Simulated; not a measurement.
**K2: geometry and frequencies at several levels**

Aim: geometry and frequencies at several levels, for K2, with the cost of each level.

Program: an electronic-structure code. Level of theory: the levels named in each step. These are calculated values, not measurements.

3 further runs of the same task are left out: 3 for a known fault of the program.

**1. Starting point**

Bond lengths: K1–K2 4.039 Å.

Coordinates:

```xyz
2

K     0.0000    0.0000   -0.3243
K     0.0000    0.0000    3.7149
```

**2. Relaxation, HF/STO-3G**

File input.yaml:

```yaml
crystal:
  periodic: [false, false, false]
  atoms:
    - { symbol: K, position_ang: [0.0, 0.0, -0.32432568] }
    - { symbol: K, position_ang: [0.0, 0.0, 3.71491568] }
basis:
  gaussian: { orbitals: STO-3G }
hamiltonian:
  xc: hf
relax:
  f_tol: 0.002
  max_steps: 150
```

Started as:

```
$ dft run input.yaml --threads 1 --pin off --max-ram 2560MiB --backend cpu --events-out ev --progress --plain --runs-dir out
```

Log, shortened:

```text
Warning: RAYON_NUM_THREADS=1 ignored (pool sized by the plan → 1); use --threads N
[...]
Functional definition: HF
[...]
353 factors; integrals over basis functions are off by at most 1.1e-4 eV
[...]
mean field -32276.80738454 eV, -1186.1507933759 hartree, gradient 7.6e-6 eV, S^2 0.000000; 0 other end points of the search recorded, 0 dependent functions left out
[...]
reference -32276.80738454 eV, -1186.1507933759 hartree; 19, 19 occupied and 7, 7 virtual orbitals, 353 factors
relax step   1: F+E_penalty+E_count = -32276.80738454 eV  Δ(F+E_penalty+E_count) = +0.000e0 eV  max|allowed force component| = 1.067e0 eV/Å  Δτ_max = 0.0000 Å  (24 SCF iters, accepted)
[...]
relax step   4: F+E_penalty+E_count = -32277.15234164 eV  Δ(F+E_penalty+E_count) = -1.046e-3 eV  max|allowed force component| = 1.870e-2 eV/Å  Δτ_max = 0.0186 Å  (23 SCF iters, accepted)
[...]
relax step   5: F+E_penalty+E_count = -32277.15241032 eV  Δ(F+E_penalty+E_count) = -6.868e-5 eV  max|allowed force component| = 2.628e-4 eV/Å  Δτ_max = 0.0037 Å  (19 SCF iters, accepted)
353 factors; integrals over basis functions are off by at most 8.7e-5 eV
mean field -32277.15241032 eV, -1186.1634728396 hartree, gradient 6.5e-6 eV, S^2 0.000000; 1 other end points of the search recorded, 0 dependent functions left out
[...]
reference -32277.15241032 eV, -1186.1634728396 hartree; 19, 19 occupied and 7, 7 virtual orbitals, 353 factors
Total energy: -32277.15241032 eV, -1186.1634728396 hartree
Atom 0 at     0.000000     0.000000    -0.036400 Å, force    -0.000000     0.000000     0.000263 eV/Å
Atom 1 at    -0.000000    -0.000000     3.426990 Å, force     0.000000    -0.000000    -0.000263 eV/Å
Dipole moment:    -0.000000     0.000000    -0.000000 e Å
```

It took 4.2 s on 1 thread of Intel Xeon at 2.50GHz (Skylake/Cascade Lake), shared host; peak memory 0.086 GiB.

The steps of the relaxation:

| step | energy from step 1 (eV) | largest force component (eV/Å) |
| --- | --- | --- |
| 1 | 0.0000 | 1.0673 |
| 2 | -0.1509 | 0.8557 |
| 3 | -0.3439 | 0.0745 |
| 4 | -0.3450 | 0.0187 |
| 5 | -0.3450 | 0.0003 |

Step 1 is the start.

Before: Bond lengths: K1–K2 4.039 Å.

After: Bond lengths: K1–K2 3.463 Å.

**3. Frequencies, HF/STO-3G**

File input.yaml:

```yaml
crystal:
  periodic: [false, false, false]
  atoms:
    - { symbol: K, position_ang: [0.0, 0.0, -0.03639998] }
    - { symbol: K, position_ang: [0.0, 0.0, 3.42698998] }
basis:
  gaussian: { orbitals: STO-3G }
hamiltonian:
  xc: hf
phonons: {}
```

Started as:

```
$ dft run input.yaml --threads 1 --pin off --max-ram 2560MiB --backend cpu --events-out ev --progress --plain --runs-dir out
```

Log, shortened:

```text
Warning: RAYON_NUM_THREADS=1 ignored (pool sized by the plan → 1); use --threads N
[...]
Functional definition: HF
[...]
353 factors; integrals over basis functions are off by at most 8.7e-5 eV
[...]
mean field -32277.15241032 eV, -1186.1634728396 hartree, gradient 1.0e-5 eV, S^2 0.000000; 0 other end points of the search recorded, 0 dependent functions left out
[...]
reference -32277.15241032 eV, -1186.1634728396 hartree; 19, 19 occupied and 7, 7 virtual orbitals, 353 factors
[...]
353 factors; integrals over basis functions are off by at most 8.7e-5 eV
mean field -32277.15241032 eV, -1186.1634728396 hartree, gradient 8.0e-8 eV, S^2 0.000000; 0 other end points of the search recorded, 0 dependent functions left out
[...]
reference -32277.15241032 eV, -1186.1634728396 hartree; 19, 19 occupied and 7, 7 virtual orbitals, 353 factors
[...]
353 factors; integrals over basis functions are off by at most 8.7e-5 eV
[...]
353 factors; integrals over basis functions are off by at most 8.7e-5 eV
[...]
mean field -32277.15240306 eV, -1186.1634725726 hartree, gradient 2.0e-6 eV, S^2 0.000000; 0 other end points of the search recorded, 0 dependent functions left out
[...]
reference -32277.15240306 eV, -1186.1634725726 hartree; 19, 19 occupied and 7, 7 virtual orbitals, 353 factors
[...]
353 factors; integrals over basis functions are off by at most 8.7e-5 eV
mean field -32277.15240175 eV, -1186.1634725248 hartree, gradient 2.0e-6 eV, S^2 0.000000; 0 other end points of the search recorded, 0 dependent functions left out
[...]
reference -32277.15240175 eV, -1186.1634725248 hartree; 19, 19 occupied and 7, 7 virtual orbitals, 353 factors
Total energy: -32277.15241032 eV, -1186.1634728396 hartree
Atom 0 at     0.000000     0.000000    -0.036400 Å, force    -0.000000    -0.000000     0.000263 eV/Å
Atom 1 at     0.000000     0.000000     3.426990 Å, force     0.000000     0.000000    -0.000263 eV/Å
Dipole moment:     0.000000    -0.000000    -0.000000 e Å
Vibrations: 187.70 cm⁻¹, zero-point energy 0.011636 eV
```

Run time: 4.4 s. Hardware: 1 thread of Intel Xeon at 2.50GHz (Skylake/Cascade Lake), shared host; peak memory 0.083 GiB.

Harmonic frequencies (cm⁻¹; negative: imaginary): 188.

**4. Relaxation, HF/def2-SVP**

File input.yaml:

```yaml
crystal:
  periodic: [false, false, false]
  atoms:
    - { symbol: K, position_ang: [0.0, 0.0, -0.32432568] }
    - { symbol: K, position_ang: [0.0, 0.0, 3.71491568] }
basis:
  gaussian: { orbitals: def2-SVP }
hamiltonian:
  xc: hf
relax:
  f_tol: 0.002
  max_steps: 150
```

Started as:

```
$ dft run input.yaml --threads 1 --pin off --max-ram 2560MiB --backend cpu --events-out ev --progress --plain --runs-dir out
```

Log, shortened:

```text
Warning: RAYON_NUM_THREADS=1 ignored (pool sized by the plan → 1); use --threads N
[...]
Functional definition: HF
[...]
512 factors; integrals over basis functions are off by at most 2.4e-4 eV
[...]
mean field -32603.33132203 eV, -1198.1503267528 hartree, gradient 2.8e-5 eV, S^2 0.000000; 0 other end points of the search recorded, 0 dependent functions left out
[...]
reference -32603.33132203 eV, -1198.1503267528 hartree; 19, 19 occupied and 29, 29 virtual orbitals, 512 factors
relax step   1: F+E_penalty+E_count = -32603.33132203 eV  Δ(F+E_penalty+E_count) = +0.000e0 eV  max|allowed force component| = 1.068e-1 eV/Å  Δτ_max = 0.0000 Å  (34 SCF iters, accepted)
[...]
relax step   3: F+E_penalty+E_count = -32603.34061947 eV  Δ(F+E_penalty+E_count) = -7.708e-3 eV  max|allowed force component| = 4.295e-3 eV/Å  Δτ_max = 0.0867 Å  (36 SCF iters, accepted)
[...]
relax step   4: F+E_penalty+E_count = -32603.34063489 eV  Δ(F+E_penalty+E_count) = -1.542e-5 eV  max|allowed force component| = 1.510e-3 eV/Å  Δτ_max = 0.0055 Å  (26 SCF iters, accepted)
512 factors; integrals over basis functions are off by at most 2.8e-4 eV
mean field -32603.34063489 eV, -1198.1506689941 hartree, gradient 2.2e-5 eV, S^2 0.000000; 1 other end points of the search recorded, 0 dependent functions left out
[...]
reference -32603.34063489 eV, -1198.1506689941 hartree; 19, 19 occupied and 29, 29 virtual orbitals, 512 factors
Total energy: -32603.34063489 eV, -1198.1506689941 hartree
Atom 0 at     0.000000     0.000000    -0.413337 Å, force    -0.000000    -0.000000    -0.001510 eV/Å
Atom 1 at    -0.000000    -0.000000     3.803927 Å, force    -0.000000    -0.000000     0.001510 eV/Å
Dipole moment:     0.000000     0.000000     0.000000 e Å
```

Wall time 5.2 s (1 thread of Intel Xeon at 2.50GHz (Skylake/Cascade Lake), shared host); peak memory 0.097 GiB.

The steps of the relaxation:

| step | energy from step 1 (eV) | largest force component (eV/Å) |
| --- | --- | --- |
| 1 | 0.0000 | 0.1068 |
| 2 | -0.0016 | 0.0967 |
| 3 | -0.0093 | 0.0043 |
| 4 | -0.0093 | 0.0015 |

Step 1 is the start.

Before: Bond lengths: K1–K2 4.039 Å.

After: Bond lengths: K1–K2 4.217 Å.

**5. Frequencies, HF/def2-SVP**

File input.yaml:

```yaml
crystal:
  periodic: [false, false, false]
  atoms:
    - { symbol: K, position_ang: [0.0, 0.0, -0.41333657] }
    - { symbol: K, position_ang: [0.0, 0.0, 3.80392657] }
basis:
  gaussian: { orbitals: def2-SVP }
hamiltonian:
  xc: hf
phonons: {}
```

Started as:

```
$ dft run input.yaml --threads 1 --pin off --max-ram 2560MiB --backend cpu --events-out ev --progress --plain --runs-dir out
```

Log, shortened:

```text
Warning: RAYON_NUM_THREADS=1 ignored (pool sized by the plan → 1); use --threads N
[...]
Functional definition: HF
[...]
512 factors; integrals over basis functions are off by at most 2.8e-4 eV
[...]
mean field -32603.34063489 eV, -1198.1506689941 hartree, gradient 3.4e-5 eV, S^2 0.000000; 0 other end points of the search recorded, 0 dependent functions left out
[...]
reference -32603.34063489 eV, -1198.1506689941 hartree; 19, 19 occupied and 29, 29 virtual orbitals, 512 factors
[...]
512 factors; integrals over basis functions are off by at most 2.8e-4 eV
[...]
mean field -32603.34063489 eV, -1198.1506689942 hartree, gradient 4.3e-7 eV, S^2 0.000000; 0 other end points of the search recorded, 0 dependent functions left out
[...]
reference -32603.34063489 eV, -1198.1506689942 hartree; 19, 19 occupied and 29, 29 virtual orbitals, 512 factors
[...]
512 factors; integrals over basis functions are off by at most 2.8e-4 eV
[...]
512 factors; integrals over basis functions are off by at most 2.8e-4 eV
mean field -32603.34062945 eV, -1198.1506687944 hartree, gradient 3.4e-6 eV, S^2 0.000000; 0 other end points of the search recorded, 0 dependent functions left out
[...]
reference -32603.34062945 eV, -1198.1506687944 hartree; 19, 19 occupied and 29, 29 virtual orbitals, 512 factors
[...]
512 factors; integrals over basis functions are off by at most 2.9e-4 eV
mean field -32603.34063701 eV, -1198.1506690719 hartree, gradient 3.2e-6 eV, S^2 0.000000; 0 other end points of the search recorded, 0 dependent functions left out
[...]
reference -32603.34063701 eV, -1198.1506690719 hartree; 19, 19 occupied and 29, 29 virtual orbitals, 512 factors
Total energy: -32603.34063489 eV, -1198.1506689941 hartree
Atom 0 at     0.000000     0.000000    -0.413337 Å, force    -0.000000    -0.000000    -0.001510 eV/Å
Atom 1 at     0.000000     0.000000     3.803927 Å, force     0.000000     0.000000     0.001510 eV/Å
Dipole moment:    -0.000000    -0.000000    -0.000000 e Å
Vibrations: 85.92 cm⁻¹, zero-point energy 0.005326 eV
```

Wall time 6.1 s (1 thread of Intel Xeon at 2.50GHz (Skylake/Cascade Lake), shared host); peak memory 0.097 GiB.

Harmonic frequencies (cm⁻¹; negative: imaginary): 86.

**6. Relaxation, LDA/def2-SVP**

File input.yaml:

```yaml
crystal:
  periodic: [false, false, false]
  atoms:
    - { symbol: K, position_ang: [0.0, 0.0, -0.32432568] }
    - { symbol: K, position_ang: [0.0, 0.0, 3.71491568] }
basis:
  gaussian: { orbitals: def2-SVP }
hamiltonian:
  xc: lda
relax:
  f_tol: 0.002
  max_steps: 150
```

Started as:

```
$ dft run input.yaml --threads 1 --pin off --max-ram 2560MiB --backend cpu --events-out ev --progress --plain --runs-dir out
```

Log, shortened:

```text
Warning: RAYON_NUM_THREADS=1 ignored (pool sized by the plan → 1); use --threads N
[...]
Functional definition: SPW92
[...]
552 factors; their error is unknown
[...]
mean field -32550.50954885 eV, -1196.2091623926 hartree, gradient 1.8e-5 eV, S^2 0.000000; 0 other end points of the search recorded, 0 dependent functions left out
[...]
reference -32550.50957098 eV, -1196.2091632057 hartree; 19, 19 occupied and 29, 29 virtual orbitals, 552 factors
relax step   1: F+E_penalty+E_count = -32550.50954885 eV  Δ(F+E_penalty+E_count) = +0.000e0 eV  max|allowed force component| = 9.554e-2 eV/Å  Δτ_max = 0.0000 Å  (26 SCF iters, accepted)
[...]
relax step   3: F+E_penalty+E_count = -32550.51796528 eV  Δ(F+E_penalty+E_count) = -7.129e-3 eV  max|allowed force component| = 1.410e-2 eV/Å  Δτ_max = 0.0903 Å  (23 SCF iters, accepted)
[...]
relax step   4: F+E_penalty+E_count = -32550.51811933 eV  Δ(F+E_penalty+E_count) = -1.541e-4 eV  max|allowed force component| = 1.577e-3 eV/Å  Δτ_max = 0.0124 Å  (22 SCF iters, accepted)
552 factors; their error is unknown
mean field -32550.51811933 eV, -1196.2094773519 hartree, gradient 1.8e-5 eV, S^2 0.000000; 1 other end points of the search recorded, 0 dependent functions left out
[...]
reference -32550.51814092 eV, -1196.2094781453 hartree; 19, 19 occupied and 29, 29 virtual orbitals, 552 factors
Total energy: -32550.51814092 eV, -1196.2094781453 hartree
Atom 0 at    -0.000000     0.000000    -0.239466 Å, force     0.000000     0.000000     0.001577 eV/Å
Atom 1 at     0.000000    -0.000000     3.630056 Å, force    -0.000000     0.000000    -0.001577 eV/Å
Dipole moment:     0.000000     0.000000     0.000000 e Å
```

It took 8.7 s on 1 thread of Intel Xeon at 2.50GHz (Skylake/Cascade Lake), shared host; peak memory 0.12 GiB.

Relaxation path:

```csv
step,energy from step 1 (eV),largest force component (eV/Å)
1,0.0000,0.0955
2,-0.0013,0.0887
3,-0.0084,0.0141
4,-0.0086,0.0016
```

Step 1 is the start.

Before: Bond lengths: K1–K2 4.039 Å.

After: Bond lengths: K1–K2 3.870 Å.

**7. Frequencies, LDA/def2-SVP**

File input.yaml:

```yaml
crystal:
  periodic: [false, false, false]
  atoms:
    - { symbol: K, position_ang: [0.0, 0.0, -0.23946617] }
    - { symbol: K, position_ang: [0.0, 0.0, 3.63005617] }
basis:
  gaussian: { orbitals: def2-SVP }
hamiltonian:
  xc: lda
phonons: {}
```

Started as:

```
$ dft run input.yaml --threads 1 --pin off --max-ram 2560MiB --backend cpu --events-out ev --progress --plain --runs-dir out
```

Log, shortened:

```text
Warning: RAYON_NUM_THREADS=1 ignored (pool sized by the plan → 1); use --threads N
[...]
Functional definition: SPW92
[...]
552 factors; their error is unknown
[...]
mean field -32550.51811933 eV, -1196.2094773519 hartree, gradient 1.1e-5 eV, S^2 0.000000; 0 other end points of the search recorded, 0 dependent functions left out
[...]
reference -32550.51814092 eV, -1196.2094781453 hartree; 19, 19 occupied and 29, 29 virtual orbitals, 552 factors
[...]
552 factors; their error is unknown
[...]
mean field -32550.51811933 eV, -1196.2094773518 hartree, gradient 1.3e-6 eV, S^2 0.000000; 0 other end points of the search recorded, 0 dependent functions left out
[...]
reference -32550.51814092 eV, -1196.2094781453 hartree; 19, 19 occupied and 29, 29 virtual orbitals, 552 factors
[...]
552 factors; their error is unknown
[...]
reference -32550.51814092 eV, -1196.2094781453 hartree; 19, 19 occupied and 29, 29 virtual orbitals, 552 factors
[...]
552 factors; their error is unknown
mean field -32550.51812133 eV, -1196.2094774252 hartree, gradient 2.2e-6 eV, S^2 0.000000; 0 other end points of the search recorded, 0 dependent functions left out
[...]
reference -32550.51814291 eV, -1196.2094782184 hartree; 19, 19 occupied and 29, 29 virtual orbitals, 552 factors
[...]
552 factors; their error is unknown
mean field -32550.51811345 eV, -1196.2094771355 hartree, gradient 2.3e-6 eV, S^2 0.000000; 0 other end points of the search recorded, 0 dependent functions left out
[...]
reference -32550.51813504 eV, -1196.2094779292 hartree; 19, 19 occupied and 29, 29 virtual orbitals, 552 factors
Total energy: -32550.51814092 eV, -1196.2094781453 hartree
Atom 0 at     0.000000     0.000000    -0.239466 Å, force     0.000000    -0.000000     0.001577 eV/Å
Atom 1 at     0.000000     0.000000     3.630056 Å, force    -0.000000    -0.000000    -0.001577 eV/Å
Dipole moment:    -0.000000     0.000000     0.000000 e Å
Vibrations: 93.08 cm⁻¹, zero-point energy 0.005770 eV
```

Wall time 7.7 s (1 thread of Intel Xeon at 2.50GHz (Skylake/Cascade Lake), shared host); peak memory 0.12 GiB.

Harmonic frequencies (cm⁻¹; negative: imaginary): 93.

**8. Geometries side by side**

| level | K1–K2 (Å) | rotational constants (MHz) | dipole (D) | highest frequency (cm⁻¹) | CPU time |
| --- | --- | --- | --- | --- | --- |
| HF/STO-3G | 3.4634 | 2162.6 | 0.00 | 188 | 4 s |
| HF/def2-SVP | 4.2173 | 1458.6 | 0.00 | 86 | 4.8 s |
| LDA/def2-SVP | 3.8695 | 1732.5 | 0.00 | 93 | 8.2 s |

Constants are for the commonest isotopes at the equilibrium geometry; times are CPU times of the relaxations.

**9. Outcome**

| quantity | value |
| --- | --- |
| K1–K2 at LDA/def2-SVP | 3.870 Å |
| frequencies at LDA/def2-SVP | 93 cm⁻¹ |

In words: The K–K distance spreads over 0.754 Å, from HF/STO-3G (shortest) to HF/def2-SVP. No mode is imaginary, so the geometry is a minimum.
